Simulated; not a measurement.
# Ba3YW: a trial structure relaxed

The task: take a trial cell of Ba3YW to zero force and stress.

Computed with an electronic-structure code (DFT PBE, scalar-relativistic, plane waves, PAW, unless a step's input says otherwise).

### 1 The system as given

Symmetry: P4/mmm, No. 123, tetragonal system. The conventional cell has a = 4.587 Å, b = 4.587 Å, c = 7.887 Å, α = 90.00°, β = 90.00°, γ = 90.00°. Ba (site symmetry 4mm) is surrounded by 1 W at 2.44 Å. Ba (site symmetry 4/mmm) has 4 W at 3.24 Å as nearest neighbours. Y (site symmetry 4/mmm) is surrounded by 10 Ba at 3.57 to 3.94 Å. Around W (site symmetry 4/mmm) lie 2 Ba at 2.44 Å.

Coordinates:

```
Ba Y W
1.0
     4.58688    0.00000    0.00000
     0.00000    4.58688    0.00000
     0.00000    0.00000    7.88665
Ba Y W
3 1 1
Direct
  0.00000 0.00000 0.30987
  0.00000 0.00000 0.69013
  0.50000 0.50000 0.00000
  0.50000 0.50000 0.50000
  0.00000 0.00000 0.00000
```

A structure generator made this guess: random cell by space group and Wyckoff sites (P4/mmm, No. 123). Its size is a rough estimate.

### 2 The guess as it stands, on a coarse mesh

Contents of input.yaml:

```yaml
crystal:
  lattice:
    - [4.58687735, 0.0, 0.0]
    - [0.0, 4.58687735, 0.0]
    - [0.0, 0.0, 7.88665309]
  atoms:
    - { symbol: Ba, position: [0.0, 0.0, 0.30987036] }
    - { symbol: Ba, position: [0.0, 0.0, 0.69012964] }
    - { symbol: Ba, position: [0.5, 0.5, 0.0] }
    - { symbol: "Y", position: [0.5, 0.5, 0.5] }
    - { symbol: W, position: [0.0, 0.0, 0.0] }
basis:
  ecutwfc: 420
kpoints:
  mp_grid: { grid: [4, 4, 2] }
hamiltonian:
  xc: pbe
scf:
  occupations: { method: gaussian, width: 0.1 }
  lower_state_search: "off"
output:
  forces: true
  stress: true
  eigenvalues: true
```

Run with:

```bash
dft run input.yaml --threads 1 --pin off --max-ram 2560MiB --backend cpu --events-out ev --progress --plain --runs-dir out
```

What it wrote (excerpt; [...] marks lines left out):

```text
Warning: RAYON_NUM_THREADS=1 ignored (pool sized by the plan → 1); use --threads N
[...]
Pseudopotentials: kind: paw
Pseudopotential: Ba, paw, valence charge 10, recommended cutoff 420 eV (normal), Ba.paw
Pseudopotential: Y, paw, valence charge 11, recommended cutoff 420 eV (normal), Y.paw
Pseudopotential: W, paw, valence charge 14, recommended cutoff 420 eV (normal), W.paw
Functional definition: PBE
[...]
Crystal: 5 atoms, lattice volume = 165.931 Å³
Basis set: ecut = 420 eV, 3275 PW (Γ), exchange–correlation on 64×64×108 points (8 copies of the dense FFT grid, shifted against one another)
Bands: 33, of which v1, the nominal top of the filled ones, is band 28 counted from 1 (27 counted from 0)
Symmetry: 16 space group operations
[...]
SCF converged after 9 iterations
Free energy (F): -32074.048605 eV
[...]
E sigma→0 (E₀):  -32074.026231 eV
Entropy (-TS):   -0.044748 eV (-8.950 meV/atom)
Fermi energy:    10.816739 eV
[...]
--- Forces (eV/Å), atoms counted from 1 ---
  atom   1  Ba     0.00000000     0.00000000     0.44862699
  atom   2  Ba     0.00000000     0.00000000    -0.44862699
  atom   3  Ba     0.00000000    -0.00000000     0.00000000
  atom   4  Y      0.00000000     0.00000000     0.00000000
  atom   5  W     -0.00000000    -0.00000000     0.00000000
[...]
--- Stress (GPa, compression-positive) ---
        2.819738       0.000000       0.000000
        0.000000       2.819738       0.000000
        0.000000       0.000000      22.506637
  P = ⅓ Tr σ = 9.3820 GPa (93.820 kbar)
--- Band table (eV; the first three rows and the last of 12) ---
[...]
```

Run time: 9.7 s. Hardware: 1 thread of Arm Neoverse N1, shared host; peak memory 0.42 GiB.

Read-out: pressure 9.4 GPa, largest force 0.45 eV/Å, gap on this mesh none (metal). A cheap, loose relaxation comes first.

### 3 Coarse relaxation

Changes to input.yaml since step 2:

```diff
@@ -24 +24,6 @@
   eigenvalues: true
+relax:
+  adjacent_minimum: "off"
+  f_tol: 0.04
+  max_steps: 70
+  cell: { stress_tol: 0.4 }
```

Run with:

```bash
dft run input.yaml --threads 1 --pin off --max-ram 2560MiB --backend cpu --events-out ev --progress --plain --runs-dir out
```

What it wrote:

```text
Warning: RAYON_NUM_THREADS=1 ignored (pool sized by the plan → 1); use --threads N
Engine: dft, aarch64-unknown-linux-gnu
[... 5 set-up lines as earlier in the session ...]
  parameter kappa = 0.804
  parameter beta = 0.06672455060314922
  exchange = pbe_x(kappa = kappa, mu = beta*pi^2/3)
  correlation = pbe_c(beta = beta)
Crystal: 5 atoms, lattice volume = 165.931 Å³
Basis set: ecut = 420 eV, 3275 PW (Γ), exchange–correlation on 64×64×108 points (8 copies of the dense FFT grid, shifted against one another)
Bands: 33, of which v1, the nominal top of the filled ones, is band 28 counted from 1 (27 counted from 0)
[... 1 set-up line as earlier in the session ...]
Space group: P4/mmm (ITA 123), of the structure as read, at distance tolerance 5.5e-5 Å
k-points: 12 of 32
Non-local potential: Ba, projectors of the file, l = 0: 3, l = 1: 2, l = 2: 2, l = 3: 2
Non-local potential: Y, projectors of the file, l = 0: 3, l = 1: 2, l = 2: 2, l = 3: 1
Non-local potential: W, projectors of the file, l = 0: 3, l = 1: 2, l = 2: 2, l = 3: 1
PAW form: soft (Blöchl's): semilocal exchange-correlation on the pseudo side does not see the compensation charge
PAW one-centre angular grid: Ba, 194 points (default); XC on 64 Gauss nodes
PAW one-centre angular grid: Y, 590 points (default); XC on 64 Gauss nodes
PAW one-centre angular grid: W, 590 points (default); XC on 64 Gauss nodes
Initial density: superposition of atomic densities (neutral atoms: chi_scale 0, normalization atom), corrected by the library's trained network
Initial wavefunctions: pseudopotential atomic-orbital guess
Functional: x = pbe(κ = 0.804, μ = 0.2195149727645171), c = pbe(β = 0.06672455060314922)
SCF iter   1: F=—  HF=-32075.063116 eV  |F-HF|=—  |Δ(HF+E_count)|=         —  Δρ=4.19e-2  dr2=1.98e1  ethr=1.77e-3  ⟨swp⟩=6.5  Hψ=1849  notcnv=0
preconditioner: auto → Kerker (q_TF=auto, 2.270 Å⁻¹)  [metal: Δε(μ)=0.034 eV  Ē_g=8.106 eV  σ=0.100 eV  W_gap=0.19  n_scr=36 (ndim 8)  ℏωp=16.6 eV  f_vac=0.000  D(μ)=7.69/eV (n_scr^D=66)]
SCF iter   2: F=—  HF=-32074.158953 eV  |F-HF|=—  |Δ(HF+E_count)|=   9.04e-1  Δρ=1.17e-2  dr2=1.65e0  ethr=1.77e-3  ⟨swp⟩=2.9  Hψ=784  notcnv=0  defer=6
SCF iter   3: F=—  HF=-32074.061472 eV  |F-HF|=—  |Δ(HF+E_count)|=   9.75e-2  Δρ=4.25e-3  dr2=1.10e-1  ethr=1.77e-3  ⟨swp⟩=1.7  Hψ=414  notcnv=0  defer=6
SCF iter   4: F=—  HF=-32074.048875 eV  |F-HF|=—  |Δ(HF+E_count)|=   1.26e-2  Δρ=1.18e-3  dr2=4.37e-3  ethr=2.00e-4  ⟨swp⟩=2.5  Hψ=695  notcnv=0  defer=5
SCF iter   5: F=—  HF=-32074.048625 eV  |F-HF|=—  |Δ(HF+E_count)|=   2.50e-4  Δρ=5.18e-4  dr2=7.68e-4  ethr=7.95e-6  ⟨swp⟩=1.8  Hψ=528  notcnv=0  defer=5
SCF iter   6: F=—  HF=-32074.048609 eV  |F-HF|=—  |Δ(HF+E_count)|=   1.58e-5  Δρ=1.14e-4  dr2=3.77e-5  ethr=1.40e-6  ⟨swp⟩=2.4  Hψ=628  notcnv=0  defer=5
SCF iter   7: F=—  HF=-32074.048605 eV  |F-HF|=—  |Δ(HF+E_count)|=   4.10e-6  Δρ=1.90e-5  dr2=1.00e-6  ethr=6.86e-8  ⟨swp⟩=2.0  Hψ=640  notcnv=0  defer=5
SCF iter   8: F=—  HF=-32074.048605 eV  |F-HF|=—  |Δ(HF+E_count)|=   9.81e-8  Δρ=5.49e-6  dr2=1.10e-7  ethr=1.82e-10  ⟨swp⟩=9.9  Hψ=2219  notcnv=0
SCF iter   9: F=-32074.048605 eV  HF=-32074.048605 eV  |F-HF|=3.50e-9  |Δ(HF+E_count)|=   2.55e-9  Δρ=1.61e-6  dr2=6.81e-9  ethr=1.82e-10  ⟨swp⟩=4.0  Hψ=1405  notcnv=0
SCF 1 converged in 9 iterations: F = -32074.048605 eV  dr2 = 6.81e-9
relax step   1: F+E_penalty+E_count = -32074.04860506 eV  Δ(F+E_penalty+E_count) = +0.000e0 eV  max|allowed force component| = 4.486e-1 eV/Å  Δτ_max = 0.0000 Å  P = +9.382 GPa  Ω = 165.931 Å³  (9 SCF iters, dr2 threshold 1.00e-7 eV, accepted)
Crystal: 5 atoms, lattice volume = 176.030 Å³
Basis set: ecut = 420 eV, 3427 PW (Γ), exchange–correlation on 64×64×108 points (8 copies of the dense FFT grid, shifted against one another)
Initial density: handed on by an earlier stage of this run
Initial wavefunctions: those handed on with the density
iter 1 solved again at ethr=3.68e-4 eV; its pass at ethr=3.10e-3 eV (dr2=2.02e-1 eV) is discarded
SCF iter   1: F=—  HF=-32075.004214 eV  |F-HF|=—  |Δ(HF+E_count)|=         —  Δρ=6.83e-3  dr2=2.05e-1  ethr=3.68e-4  ⟨swp⟩=1.7  Hψ=2364  notcnv=0
preconditioner: auto → Kerker (q_TF=auto, 2.247 Å⁻¹)  [metal: Δε(μ)=0.024 eV  Ē_g=8.184 eV  σ=0.100 eV  W_gap=0.13  n_scr=36 (ndim 8)  ℏωp=16.1 eV  f_vac=0.000  D(μ)=7.38/eV (n_scr^D=58)]
SCF iter   2: F=—  HF=-32074.970198 eV  |F-HF|=—  |Δ(HF+E_count)|=   3.40e-2  Δρ=4.20e-3  dr2=8.44e-2  ethr=3.68e-4  ⟨swp⟩=1.3  Hψ=402  notcnv=0
SCF iter   3: F=—  HF=-32074.949762 eV  |F-HF|=—  |Δ(HF+E_count)|=   2.04e-2  Δρ=6.52e-4  dr2=2.17e-3  ethr=1.53e-4  ⟨swp⟩=2.2  Hψ=720  notcnv=0
SCF iter   4: F=—  HF=-32074.949513 eV  |F-HF|=—  |Δ(HF+E_count)|=   2.49e-4  Δρ=2.77e-4  dr2=1.98e-4  ethr=3.94e-6  ⟨swp⟩=2.1  Hψ=663  notcnv=0
SCF iter   5: F=—  HF=-32074.949545 eV  |F-HF|=—  |Δ(HF+E_count)|=   3.21e-5  Δρ=5.52e-5  dr2=1.07e-5  ethr=3.60e-7  ⟨swp⟩=2.0  Hψ=683  notcnv=0
SCF iter   6: F=—  HF=-32074.949546 eV  |F-HF|=—  |Δ(HF+E_count)|=   2.54e-7  Δρ=1.54e-5  dr2=9.74e-7  ethr=1.95e-8  ⟨swp⟩=2.0  Hψ=715  notcnv=0
SCF iter   7: F=-32074.949546 eV  HF=-32074.949546 eV  |F-HF|=9.46e-11  |Δ(HF+E_count)|=   6.18e-8  Δρ=3.41e-6  dr2=3.29e-8  ethr=9.09e-10  ⟨swp⟩=7.3  Hψ=2074  notcnv=0
SCF 2 converged in 7 iterations: F = -32074.949546 eV  dr2 = 3.29e-8
relax step   2: F+E_penalty+E_count = -32074.94954562 eV  Δ(F+E_penalty+E_count) = -9.009e-1 eV  max|allowed force component| = 6.405e-2 eV/Å  Δτ_max = 0.0174 Å  P = +5.488 GPa  Ω = 176.030 Å³  energy of the carried Pulay correction = -4.376e-4 eV  (7 SCF iters, dr2 threshold 5.00e-7 eV, accepted)
Crystal: 5 atoms, lattice volume = 186.780 Å³
Basis set: ecut = 420 eV, 3645 PW (Γ), exchange–correlation on 64×64×108 points (8 copies of the dense FFT grid, shifted against one another)
iter 1 solved again at ethr=8.30e-4 eV; its pass at ethr=3.10e-3 eV (dr2=4.57e-1 eV) is discarded
SCF iter   1: F=—  HF=-32075.525817 eV  |F-HF|=—  |Δ(HF+E_count)|=         —  Δρ=6.89e-3  dr2=4.63e-1  ethr=8.30e-4  ⟨swp⟩=2.0  Hψ=2439  notcnv=0
preconditioner: auto → Kerker (q_TF=auto, 2.225 Å⁻¹)  [metal: Δε(μ)=0.034 eV  Ē_g=8.120 eV  σ=0.100 eV  W_gap=0.19  n_scr=38 (ndim 8)  ℏωp=15.6 eV  f_vac=0.000  D(μ)=8.28/eV (n_scr^D=66)]
SCF iter   2: F=—  HF=-32075.493431 eV  |F-HF|=—  |Δ(HF+E_count)|=   3.24e-2  Δρ=3.09e-3  dr2=7.51e-2  ethr=8.30e-4  ⟨swp⟩=1.4  Hψ=403  notcnv=0
SCF iter   3: F=—  HF=-32075.481072 eV  |F-HF|=—  |Δ(HF+E_count)|=   1.24e-2  Δρ=1.00e-3  dr2=7.72e-3  ethr=1.37e-4  ⟨swp⟩=2.2  Hψ=643  notcnv=0
SCF iter   4: F=—  HF=-32075.479914 eV  |F-HF|=—  |Δ(HF+E_count)|=   1.16e-3  Δρ=2.23e-4  dr2=1.18e-4  ethr=1.40e-5  ⟨swp⟩=2.2  Hψ=702  notcnv=0
SCF iter   5: F=—  HF=-32075.479983 eV  |F-HF|=—  |Δ(HF+E_count)|=   6.90e-5  Δρ=5.74e-5  dr2=1.25e-5  ethr=2.15e-7  ⟨swp⟩=2.4  Hψ=739  notcnv=0
SCF iter   6: F=—  HF=-32075.479983 eV  |F-HF|=—  |Δ(HF+E_count)|=   5.62e-7  Δρ=1.34e-5  dr2=5.03e-7  ethr=2.27e-8  ⟨swp⟩=2.2  Hψ=666  notcnv=0
SCF iter   7: F=-32075.479983 eV  HF=-32075.479983 eV  |F-HF|=7.82e-10  |Δ(HF+E_count)|=   6.08e-8  Δρ=3.57e-6  dr2=4.10e-8  ethr=9.09e-10  ⟨swp⟩=8.2  Hψ=2147  notcnv=0
SCF 3 converged in 7 iterations: F = -32075.479983 eV  dr2 = 4.10e-8
relax step   3: F+E_penalty+E_count = -32075.47998271 eV  Δ(F+E_penalty+E_count) = -5.304e-1 eV  max|allowed force component| = 2.934e-2 eV/Å  Δτ_max = 0.0312 Å  P = +3.113 GPa  Ω = 186.780 Å³  energy of the carried Pulay correction = -8.761e-4 eV  (7 SCF iters, dr2 threshold 5.00e-7 eV, accepted)
[... from here on, the SCF cycles and remarks between the steps are left out ...]
relax step   4: F+E_penalty+E_count = -32075.80410474 eV  Δ(F+E_penalty+E_count) = -3.241e-1 eV  max|allowed force component| = 9.148e-2 eV/Å  Δτ_max = 0.0286 Å  P = +1.762 GPa  Ω = 197.408 Å³  energy of the carried Pulay correction = -1.284e-3 eV  (7 SCF iters, dr2 threshold 5.00e-7 eV, accepted)
relax step   5: F+E_penalty+E_count = -32076.01971254 eV  Δ(F+E_penalty+E_count) = -2.156e-1 eV  max|allowed force component| = 3.941e-2 eV/Å  Δτ_max = 0.0153 Å  P = +0.725 GPa  Ω = 206.069 Å³  energy of the carried Pulay correction = -1.600e-3 eV  (7 SCF iters, dr2 threshold 5.00e-7 eV, accepted)
relax step   6: F+E_penalty+E_count = -32076.15586637 eV  Δ(F+E_penalty+E_count) = -1.362e-1 eV  max|allowed force component| = 1.090e-1 eV/Å  Δτ_max = 0.0630 Å  P = +0.651 GPa  Ω = 205.633 Å³  energy of the carried Pulay correction = -1.584e-3 eV  (8 SCF iters, dr2 threshold 5.00e-7 eV, accepted)
relax step   7: F+E_penalty+E_count = -32076.20856349 eV  Δ(F+E_penalty+E_count) = -5.270e-2 eV  max|allowed force component| = 6.639e-2 eV/Å  Δτ_max = 0.0232 Å  P = -0.067 GPa  Ω = 209.165 Å³  energy of the carried Pulay correction = -1.709e-3 eV  (8 SCF iters, dr2 threshold 5.00e-7 eV, accepted)
relax step   8: F+E_penalty+E_count = -32076.21124690 eV  Δ(F+E_penalty+E_count) = -2.683e-3 eV  max|allowed force component| = 1.734e-2 eV/Å  Δτ_max = 0.0191 Å  P = -0.007 GPa  Ω = 208.356 Å³  energy of the carried Pulay correction = -1.681e-3 eV  (7 SCF iters, dr2 threshold 2.75e-7 eV, accepted)
relax step   9: F+E_penalty+E_count = -32076.29792980 eV  Δ(F+E_penalty+E_count) = -8.668e-2 eV  max|allowed force component| = 2.937e-2 eV/Å  Δτ_max = 0.0000 Å  P = +0.533 GPa  Ω = 208.356 Å³  stress off target by 1.40e0 GPa  SCF on the basis re-selected at this cell (its energy is not comparable with the rows above)  (8 SCF iters)
relax step  10: F+E_penalty+E_count = -32076.34862418 eV  Δ(F+E_penalty+E_count) = -5.069e-2 eV  max|allowed force component| = 2.951e-2 eV/Å  Δτ_max = 0.0547 Å  P = +0.350 GPa  Ω = 210.818 Å³  energy of the carried Pulay correction = -6.809e-5 eV  (8 SCF iters, dr2 threshold 5.00e-7 eV, accepted)
relax step  11: F+E_penalty+E_count = -32076.38031963 eV  Δ(F+E_penalty+E_count) = -3.170e-2 eV  max|allowed force component| = 2.197e-2 eV/Å  Δτ_max = 0.0672 Å  P = +0.104 GPa  Ω = 214.684 Å³  energy of the carried Pulay correction = -1.861e-4 eV  (8 SCF iters, dr2 threshold 5.00e-7 eV, accepted)
relax step  12: F+E_penalty+E_count = -32076.38404098 eV  Δ(F+E_penalty+E_count) = -3.721e-3 eV  max|allowed force component| = 2.069e-2 eV/Å  Δτ_max = 0.0317 Å  P = +0.191 GPa  Ω = 214.210 Å³  energy of the carried Pulay correction = -1.622e-4 eV  (7 SCF iters, dr2 threshold 4.34e-7 eV, accepted)
Basis set: ecut = 420 eV, 4189 PW (Γ), exchange–correlation on 60×60×160 points (8 copies of the dense FFT grid, shifted against one another)
iter 1 solved again at ethr=2.18e-7 eV; its pass at ethr=3.10e-3 eV (dr2=1.20e-4 eV) is discarded
SCF iter   1: F=—  HF=-32076.384517 eV  |F-HF|=—  |Δ(HF+E_count)|=         —  Δρ=8.28e-5  dr2=9.10e-7  ethr=2.18e-7  ⟨swp⟩=3.9  Hψ=3238  notcnv=0
preconditioner: auto → Kerker (q_TF=auto, 2.175 Å⁻¹)  [metal: Δε(μ)=0.022 eV  Ē_g=8.044 eV  σ=0.100 eV  W_gap=0.12  n_scr=38 (ndim 8)  ℏωp=14.6 eV  f_vac=0.000  D(μ)=13.17/eV (n_scr^D=142)]
SCF iter   2: F=—  HF=-32076.384430 eV  |F-HF|=—  |Δ(HF+E_count)|=   8.70e-5  Δρ=4.23e-5  dr2=2.54e-7  ethr=1.65e-9  ⟨swp⟩=2.7  Hψ=707  notcnv=0
SCF iter   3: F=—  HF=-32076.384455 eV  |F-HF|=—  |Δ(HF+E_count)|=   2.41e-5  Δρ=2.63e-6  dr2=3.30e-8  ethr=4.62e-10  ⟨swp⟩=2.0  Hψ=615  notcnv=0
SCF iter   4: F=—  HF=-32076.384455 eV  |F-HF|=—  |Δ(HF+E_count)|=   4.43e-9  Δρ=1.24e-6  dr2=6.66e-9  ethr=6.00e-11  ⟨swp⟩=1.5  Hψ=402  notcnv=0
iter 5 did not close the SCF: its close was put off for the readings that it lacked (scf_convergence_deferred on its scf_iter line)
SCF iter   5: F=-32076.384455 eV  HF=-32076.384455 eV  |F-HF|=9.82e-11  |Δ(HF+E_count)|=   6.92e-9  Δρ=3.44e-7  dr2=4.57e-10  ethr=1.21e-11  ⟨swp⟩=2.0  Hψ=606  notcnv=0
SCF iter   6: F=-32076.384455 eV  HF=-32076.384455 eV  |F-HF|=7.28e-12  |Δ(HF+E_count)|=  4.00e-11  Δρ=9.46e-8  dr2=2.70e-11  ethr=1.00e-12  ⟨swp⟩=3.3  Hψ=1593  notcnv=0
SCF 13 converged in 6 iterations: F = -32076.384455 eV  dr2 = 2.70e-11
relax step  13: F+E_penalty+E_count = -32076.38445457 eV  Δ(F+E_penalty+E_count) = -4.136e-4 eV  max|allowed force component| = 2.066e-2 eV/Å  Δτ_max = 0.0000 Å  P = +0.194 GPa  Ω = 214.210 Å³  stress off target by 2.35e-1 GPa  SCF on the basis re-selected at this cell (its energy is not comparable with the rows above)  (6 SCF iters)
basis re-selected at this cell: Δ(F+E_penalty+E_count) = -4.136e-4 eV, ΔP = +0.003 GPa vs the last step (what re-selecting the basis moved, of the pressure what is left beyond the Pulay correction that the steps carried, after the strain that the cell walked since its last selection, with what the two solves' SCF thresholds leave and, on support functions, any second-order correction that the steps lacked; it is no measure of the basis error at this ecutwfc). The dense FFT grid was sized anew with the basis: this SCF ran on 30×30×80 points, the steps before it on 32×32×72, so part of this shift can come from that change (see relax.cell in the input reference). This SCF's stress stands 2.35e-1 GPa from its target on what of the cell is left free (relax.cell.stress_tol is 4.00e-1 GPa) and its largest allowed force component is 2.07e-2 eV/Å (relax.f_tol is 4.00e-2 eV/Å): within both
SCF converged after 6 iterations
Free energy (F): -32076.384455 eV
Harris-Foulkes:  -32076.384455 eV  (|F-HF|=7.28e-12)
Internal energy: -32076.318573 eV  (E = F + TS)
E sigma→0 (E₀):  -32076.351514 eV
Entropy (-TS):   -0.065881 eV (-13.176 meV/atom)
Fermi energy:    7.947849 eV
--- Per-component energies (eV) ---
  E_band       = -574.632305
  E_kinetic    = 1255.150524
  E_local      = -3689.104539  (includes V_loc(G=0)·N_el)
  E_nonlocal   = 230.273451
  E_hartree    = 1376.251104
  E_xc         = -937.752316
  E_vxc        = -836.482509  (∫ρ·V_xc dr)
  E_paw        = -27067.166980  (= ΣΔE_a)
  E_vpaw       = -286.971293  (= ΣTr[D̂ρ^β])
  E_aug_tail   = -0.000065  (compensation charges beyond the density's cutoff)
  E_ewald      = -3243.969753
  E_smearing   = -0.065881  (= −TS)
  E_closure    = 0.000000  (closes the sum)
  Σ components = -32076.384455   (vs F -32076.384455, Δ=0.00e0)
--- Forces (eV/Å), atoms counted from 1 ---
  atom   1  Ba     0.00000000     0.00000000     0.02065502
  atom   2  Ba     0.00000000     0.00000000    -0.02065502
  atom   3  Ba     0.00000000    -0.00000000     0.00000000
  atom   4  Y     -0.00000000     0.00000000     0.00000000
  atom   5  W      0.00000000    -0.00000000     0.00000000
  max |Σ_I F_I| component: 3.47e-18 eV/Å
--- Stress (GPa, compression-positive) ---
        0.234785       0.000000       0.000000
        0.000000       0.234785       0.000000
        0.000000       0.000000       0.112293
  P = ⅓ Tr σ = 0.1940 GPa (1.940 kbar)
--- Band table (eV; the first three rows and the last of 12) ---
  k-point 0: bands = ["-65.1364", "-35.9403", "-29.5069", "-29.5069", "-29.3109", "-19.9508", "-19.9396", "-18.9506", "-15.9009", "-15.8413", "-15.8413", "-5.3576", "-5.2504", "-5.0875", "-5.0875", "-5.0836", "-5.0836", "-4.2894", "-4.1703", "-4.1703", "4.5066", "5.4997", "5.9849", "6.7848", "6.9700", "7.1002", "7.6031", "7.6031", "7.6854", "8.0248", "9.0489", "9.4199", "9.4199"]
  k-point 1: bands = ["-65.1364", "-35.9403", "-29.5069", "-29.5069", "-29.3109", "-19.9505", "-19.9399", "-18.9506", "-15.9009", "-15.8413", "-15.8413", "-5.3212", "-5.2858", "-5.0875", "-5.0875", "-5.0836", "-5.0836", "-4.2927", "-4.1703", "-4.1703", "4.8655", "5.0191", "5.9878", "6.8275", "6.9700", "7.3275", "7.6095", "7.6095", "7.6452", "7.7951", "9.2893", "9.3181", "9.3181"]
  k-point 2: bands = ["-65.1364", "-35.9396", "-29.5108", "-29.5064", "-29.3107", "-19.9408", "-19.9297", "-18.9290", "-15.8999", "-15.8588", "-15.8399", "-5.3629", "-5.2802", "-5.2524", "-5.2010", "-5.0690", "-5.0675", "-4.4391", "-4.2778", "-4.2357", "5.2706", "6.1361", "6.7120", "7.1593", "7.4269", "7.5042", "7.6605", "7.7339", "7.7513", "8.3100", "8.8492", "9.2993", "9.4337"]
  k-point 11: bands = ["-65.1363", "-35.9377", "-29.5119", "-29.5119", "-29.3101", "-19.9108", "-19.9017", "-18.9080", "-15.8952", "-15.8735", "-15.8735", "-5.3858", "-5.3858", "-5.3674", "-5.3674", "-5.2475", "-5.1537", "-4.4753", "-4.4753", "-4.2656", "6.0553", "6.5331", "6.5331", "7.1100", "7.5159", "7.5333", "7.9263", "7.9621", "8.0265", "8.0265", "8.7531", "8.7531", "8.9740"]
--- Relaxed structure (11 steps of the walk, 11 accepted, 2 SCFs on fresh bases) ---
  F+E_penalty+E_count = -32076.38445457 eV   max|allowed force component| = 2.066e-2 eV/Å   (the final SCF, on the basis selected at the relaxed cell)
  cell:  # Å, volume = 214.2101 Å³
    - [4.363541130806767, 0.0, 0.0]
    - [-3.2152292527846075e-34, 4.363541130806767, 0.0]
    - [0.0, 0.0, 11.250238328020853]
  atoms:
    - { symbol: Ba, position: [2.9908123163215656e-35, -4.17910051109808e-35, 0.26530200166073403] }
    - { symbol: Ba, position: [2.7226478996949797e-36, 4.74741225642598e-35, 0.7346979983392659] }
    - { symbol: Ba, position: [0.5, 0.5, 1.7596549067704023e-19] }
    - { symbol: Y, position: [0.5, 0.5, 0.49999999999999994] }
    - { symbol: W, position: [2.326551834769477e-35, 3.1072629192603273e-35, 1.7596549067704023e-19] }
```

Run time: 2.2 min. Hardware: 1 thread of Arm Neoverse N1, shared host; peak memory 0.49 GiB.

Relaxation path:

```
step  energy from step 1 (eV/cell)  largest force component (eV/Å)  pressure (GPa)  volume (Å³)
   1                        0.0000                          0.4486            9.38       165.93
   2                       -0.9009                          0.0641            5.49       176.03
   3                       -1.4314                          0.0293            3.11       186.78
   4                       -1.7555                          0.0915            1.76       197.41
   5                       -1.9711                          0.0394            0.72       206.07
   6                       -2.1073                          0.1090            0.65       205.63
   7                       -2.1600                          0.0664           -0.07       209.16
   8                       -2.1626                          0.0173           -0.01       208.36
   9                       -2.2493                          0.0294            0.53       208.36
  10                       -2.3000                          0.0295            0.35       210.82
  11                       -2.3317                          0.0220            0.10       214.68
  12                       -2.3354                          0.0207            0.19       214.21
  13                       -2.3358                          0.0207            0.19       214.21
```

Step 1 is the start. Steps 9, 13 each repeat the geometry before them on a plane-wave basis chosen anew, so the energy can jump there without any move.

|  | before | after | change |
| --- | --- | --- | --- |
| a (Å) | 4.587 | 4.364 | -4.9 % |
| b (Å) | 4.587 | 4.364 | -4.9 % |
| c (Å) | 7.887 | 11.250 | +42.6 % |
| volume (Å³/atom) | 33.19 | 42.84 | +29.1 % |
| shortest distance (Å) | 2.444 | 2.985 | +22.1 % |
| space group (0.01 Å) | P4/mmm | P4/mmm | same |

Forces and stress were held to the start's 16 operations: a distortion of lower symmetry was not tested.

(Continued in part 2 of 3.)
